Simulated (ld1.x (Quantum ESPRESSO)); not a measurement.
# A TM potential for promethium, from input to tests

Task: generate the file, and judge it by its errors in other configurations, its logarithmic derivatives, its ghosts and its cutoff.

Program: ld1.x (Quantum ESPRESSO) 7.5. Reference atom: LDA (PW92), scalar-relativistic, spherical and spin-unpolarised. All values are calculated.

## 1. Starting point

The settings as typed:

```
element                 : promethium (Pm, Z = 61)
type                    : norm-conserving Troullier–Martins (Kleinman–Bylander form)
frozen core             : [Xe]
valence charge          : 7
reference configuration : 4f5 5d0 6s2 6p0
partial waves           : 6s (bound): rc 3.70 bohr; 6p (bound, empty): rc 4.20 bohr; 5d (bound, empty): rc 2.50 bohr; 4f (bound): rc 1.05 bohr
local potential         : all-electron potential smoothed inside 0.85 bohr (lloc = -1)
core correction         : a·sin(br)/r model core inside 0.55 bohr
```

The outer shells as boxes (Hund's rule for the drawing; the calculation is spin-unpolarised):

```
[Xe] core
4f [↑ ][↑ ][↑ ][↑ ][↑ ][  ][  ]
5d [  ][  ][  ][  ][  ]
6s [↑↓]
6p [  ][  ][  ]
```

An earlier all-electron run gives the scale for the radii.

All-electron outer shells of the reference configuration (LDA (PW92), scalar-relativistic, ld1.x):

```
shell  level (eV)  outermost node (bohr)  outermost maximum (bohr)
   5s      -41.99                   0.70                      1.29
   5p      -22.76                   0.75                      1.46
   6s       -3.68                   1.73                      3.68
   4f       -2.35                      –                      0.64
   5d       -1.95                   0.86                      2.23
   6p       -1.27                   2.09                      5.02
```

## 2. Generating the potential

Pm.in

```
 &input
   title='Pm', zed=61., rel=1, dft='PW', iswitch=3,
   config='[Xe] 4f5 5d0 6s2 6p0',
   nld=4, rlderiv=4.55, eminld=-2.0, emaxld=5.0, deld=0.02
 /
 &inputp
   pseudotype=2, tm=.true., lloc=-1, rcloc=0.85,
   nlcc=.true., rcore=0.55,
   file_pseudopw='Pm.UPF', file_wfcaegen='ae.wfc', file_wfcncgen='nc.wfc', file_beta='beta', file_chi='chi'
 /
4
6S  1  0   2.00   0.00  3.70  3.70  0.0
6P  2  1   0.00   0.00  4.20  4.20  0.0
5D  3  2   0.00   0.00  2.50  2.50  0.0
4F  4  3   5.00   0.00  1.05  1.05  0.0
 &test
   configts(1)='4f5 5d0 6s2 6p0'
 /
```

Run with:

```sh
$ ld1.x < Pm.in > Pm.out
```

What the program wrote to Pm.out (without the banner and most projector matrices):

```text
     Program LD1 v.7.5
     --------------------------- All-electron run ----------------------------

     Pm
     scalar relativistic calculation

     atomic number is 61.00
     dft =PW   lsd =0 sic =0 latt =0  beta=0.20 tr2=1.0E-14
     Exchange-correlation= PW
                           (   1   4   0   0   0   0   0)
     mesh =1259 r(mesh) = 100.89962 a.u. xmin = -7.00 dx = 0.01250
     1 Ry =  13.60569312 eV, c = 137.03599908

     n l     nl                  e(Ry)          e(Ha)          e(eV)
     1 0     1S 1( 2.00)     -3305.9818     -1652.9909    -44980.1742
     2 0     2S 1( 2.00)      -537.5884      -268.7942     -7314.2626
     2 1     2P 1( 6.00)      -480.3005      -240.1503     -6534.8215
     3 0     3S 1( 2.00)      -117.1905       -58.5952     -1594.4576
     3 1     3P 1( 6.00)       -99.2018       -49.6009     -1349.7099
     4 0     4S 1( 2.00)       -23.2650       -11.6325      -316.5366
     4 1     4P 1( 6.00)       -17.3579        -8.6789      -236.1659
     3 2     3D 1(10.00)       -74.4882       -37.2441     -1013.4630
     5 0     5S 1( 2.00)        -3.0863        -1.5431       -41.9908
     5 1     5P 1( 6.00)        -1.6725        -0.8362       -22.7553
     4 2     4D 1(10.00)        -9.0138        -4.5069      -122.6390
     4 3     4F 1( 5.00)        -0.1724        -0.0862        -2.3452
     5 2     5D 1( 0.00)        -0.1432        -0.0716        -1.9480
     6 0     6S 1( 2.00)        -0.2703        -0.1352        -3.6781
     6 1     6P 1( 0.00)        -0.0931        -0.0465        -1.2661

     final scf error:  7.7E-15 reached in  28 iterations

     Etot =  -20027.031675 Ry,  -10013.515838 Ha, -272481.647137 eV

     Ekin =   21356.967900 Ry,   10678.483950 Ha,  290576.351281 eV
     Encl =  -48710.884856 Ry,  -24355.442428 Ha, -662745.351102 eV
     Eh   =    7769.987543 Ry,    3884.993771 Ha,  105716.066078 eV
     Exc  =    -443.102262 Ry,    -221.551131 Ha,   -6028.713394 eV

     normalization and overlap integrals

     s(1S/1S) =  1.000000  <r> =   0.0232  <r2> =    0.0007  r(max) =   0.0148
     s(2S/2S) =  1.000000  <r> =   0.0990  <r2> =    0.0116  r(max) =   0.0843
     s(2P/2P) =  1.000000  <r> =   0.0871  <r2> =    0.0093  r(max) =   0.0673
     s(3S/3S) =  1.000000  <r> =   0.2608  <r2> =    0.0777  r(max) =   0.2379
     s(3P/3P) =  1.000000  <r> =   0.2590  <r2> =    0.0777  r(max) =   0.2350
     s(4S/4S) =  1.000000  <r> =   0.5932  <r2> =    0.3972  r(max) =   0.5497
     s(4P/4P) =  1.000000  <r> =   0.6282  <r2> =    0.4489  r(max) =   0.5779
     s(3D/3D) =  1.000000  <r> =   0.2363  <r2> =    0.0657  r(max) =   0.1924
     s(5S/5S) =  1.000000  <r> =   1.4389  <r2> =    2.3320  r(max) =   1.2861
     s(5P/5P) =  1.000000  <r> =   1.6957  <r2> =    3.2751  r(max) =   1.4574
     s(4D/4D) =  1.000000  <r> =   0.6887  <r2> =    0.5507  r(max) =   0.6000
     s(4F/4F) =  1.000001  <r> =   1.0667  <r2> =    1.6213  r(max) =   0.6387
     s(5D/5D) =  1.000000  <r> =   3.2826  <r2> =   13.4367  r(max) =   2.2292
     s(6S/6S) =  1.000000  <r> =   4.3168  <r2> =   21.1722  r(max) =   3.6753
     s(6P/6P) =  1.000000  <r> =   5.9968  <r2> =   41.2479  r(max) =   5.0235

     ------------------------ End of All-electron run ------------------------

     --------------------- Generating NC pseudopotential ---------------------

      Generating local potential from pseudized AE potential:
      Matching radius rcloc =   0.8500

      Local pseudo, rcloc= 0.851 Estimated cut-off energy=    33.99 Ry

      Computing core charge for nlcc:

       r > 0.56 : true rho core
       r < 0.56 : rho core = a sin(br)/r    a=  78.39  b=   3.72

      Integrated core pseudo-charge :  30.20

      Wfc   6S  rcut= 3.721  Using Troullier-Martins method

      Wfc   6P  rcut= 4.217  Using Troullier-Martins method

      Wfc   5D  rcut= 2.495  Using Troullier-Martins method

      Wfc   4F  rcut= 1.040  Using Troullier-Martins method

     ------------------- End of pseudopotential generation -------------------

     [... the all-electron block is printed once more ...]


     Computing logarithmic derivative in   4.57403
     Computing logarithmic derivative in   4.57403
     Computing the partial wave expansion
     R is outside the sphere for l=    0 j= 0.00
     R is outside the sphere for l=    1 j= 0.00
     R is outside the sphere for l=    2 j= 0.00
     R is outside the sphere for l=    3 j= 0.00

     ---------------------- Testing the pseudopotential ----------------------

     Pm
     scalar relativistic calculation

     atomic number is 61.00   valence charge is  7.00
     dft =PW   lsd =0 sic =0 latt =0  beta=0.20 tr2=1.0E-14
     mesh =1259 r(mesh) = 100.89962 xmin = -7.00 dx = 0.01250

     n l     nl             e AE (Ry)        e PS (Ry)    De AE-PS (Ry)
     4 3     4F   1( 5.00)       -0.17237       -0.17227       -0.00010
     3 2     5D   1( 0.00)       -0.14317       -0.14317       -0.00000
     1 0     6S   1( 2.00)       -0.27034       -0.27034        0.00000
     2 1     6P   1( 0.00)       -0.09306       -0.09306       -0.00000

     eps = 2.9E-15  iter =  9

     Etot =  -20027.031675 Ry,  -10013.515838 Ha, -272481.647137 eV
     Etotps =  -106.435484 Ry,     -53.217742 Ha,   -1448.128527 eV

     Ekin =     130.481931 Ry,      65.240965 Ha,    1775.297111 eV
     Encl =    -151.323087 Ry,     -75.661543 Ha,   -2058.855478 eV
     Ehrt =      28.259107 Ry,      14.129554 Ha,     384.484739 eV
     Ecxc =     -91.940904 Ry,     -45.970452 Ha,   -1250.919729 eV
     (Ecc =     -77.251589 Ry,     -38.625794 Ha,   -1051.061407 eV)
     Epseu=     -21.912531 Ry,     -10.956265 Ha,    -298.135170 eV

     ---------------------- End of pseudopotential test ----------------------
```

Wall time 3 s (1 thread of Intel Xeon 6975P-C, shared host). This counts the later configuration tests of the new file too.

All-electron and pseudo partial waves u(r) = r·R(r), from the program's wave files:

```
r (bohr)    6p AE   6p PS    6s AE   6s PS
   0.210  -0.0678  0.0013  -0.1024  0.0115
   0.420   0.0944  0.0052   0.1450  0.0240
   0.630   0.0644  0.0118   0.0558  0.0383
   0.840  -0.0611  0.0210  -0.1459  0.0555
   1.050  -0.1535  0.0330  -0.2469  0.0769
   1.260  -0.1866  0.0478  -0.2340  0.1037
   1.470  -0.1719  0.0656  -0.1489  0.1372
   1.680  -0.1267  0.0862  -0.0316  0.1781
   1.890  -0.0655  0.1099   0.0913  0.2264
   2.100   0.0021  0.1365   0.2051  0.2808
   2.310   0.0696  0.1659   0.3026  0.3384
   2.520   0.1337  0.1977   0.3818  0.3951
   2.730   0.1923  0.2314   0.4429  0.4462
   2.940   0.2446  0.2660   0.4876  0.4878
   3.150   0.2902  0.3004   0.5179  0.5177
   3.360   0.3294  0.3334   0.5360  0.5360
   3.570   0.3623  0.3634   0.5439  0.5439
   3.780   0.3894  0.3896   0.5435  0.5435
   3.990   0.4109  0.4109   0.5363  0.5363
   4.200   0.4275  0.4275   0.5238  0.5238
   4.410   0.4395  0.4395   0.5071  0.5071
   4.620   0.4473  0.4473   0.4873  0.4873
   4.830   0.4515  0.4515   0.4653  0.4653
   5.040   0.4523  0.4523   0.4417  0.4417
   5.250   0.4504  0.4504   0.4173  0.4173
   5.460   0.4459  0.4459   0.3925  0.3925
```

[end of part 1 of 2]
